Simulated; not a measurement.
# TiFe: the cost of one run

Program: an electronic-structure code. Level of theory: DFT PBE, PAW, plane waves, scalar-relativistic. These are calculated values, not measurements.

**1. The structure to begin with**

Symmetry: Pm-3m, No. 221, cubic system. The conventional cell has a = 2.976 Å, b = 2.976 Å, c = 2.976 Å, α = 90.00°, β = 90.00°, γ = 90.00°. Ti (site symmetry m-3m) has 8 Fe at 2.58 Å as nearest neighbours. Fe (site symmetry m-3m) is surrounded by 8 Ti at 2.58 Å.

Structure file:

```cif
data_structure
_symmetry_space_group_name_H-M 'Pm-3m'
_symmetry_Int_Tables_number 221
_cell_length_a 2.9760
_cell_length_b 2.9760
_cell_length_c 2.9760
_cell_angle_alpha 90.000
_cell_angle_beta 90.000
_cell_angle_gamma 90.000
_cell_volume 26.36
loop_
_atom_site_label
_atom_site_type_symbol
_atom_site_symmetry_multiplicity
_atom_site_Wyckoff_symbol
_atom_site_fract_x
_atom_site_fract_y
_atom_site_fract_z
_atom_site_occupancy
Ti1 Ti 1 b 0.50000 0.50000 0.50000 1
Fe1 Fe 1 a 0.00000 0.00000 0.00000 1
```

In tables a label like Fe2 counts atoms in the order of input.yaml; a structure file may count by element.

The first starts: parallel moments, plain SCF; opposed moments +-, plain SCF; no spin polarisation; spin on, no moments given (the program may seed its own), plain SCF. Further starts follow from what these give.

A plain SCF has the search for lower states switched off and ends at the first converged state. Ends within 0.2 meV/atom and 0.1 μB count as one state.

Site moments are integrals over atomic spheres and don't add up to the total.

**2. Parallel moments, plain SCF**

The input, input.yaml:

```yaml
crystal:
  lattice:
    - [2.976, 0.0, 0.0]
    - [0.0, 2.976, 0.0]
    - [0.0, 0.0, 2.976]
  atoms:
    - { symbol: Ti, position: [0.5, 0.5, 0.5], spin: 1.0 }
    - { symbol: Fe, position: [0.0, 0.0, 0.0], spin: 4.0 }
magnetization:
  spin_polarized: true
hamiltonian:
  xc: pbe
  pseudopotentials: { kind: paw }
basis:
  ecutwfc: 420
kpoints:
  mp_grid: { grid: [8, 8, 8] }
scf:
  occupations: { method: fermi_dirac, width: 0.1 }
  lower_state_search: "off"
output:
  forces: true
  stress: true
```

What time and memory should one allow on 2 threads of an x86-64 CPU, shared host?

About 2.3 s, with a peak of 0.36 GiB.
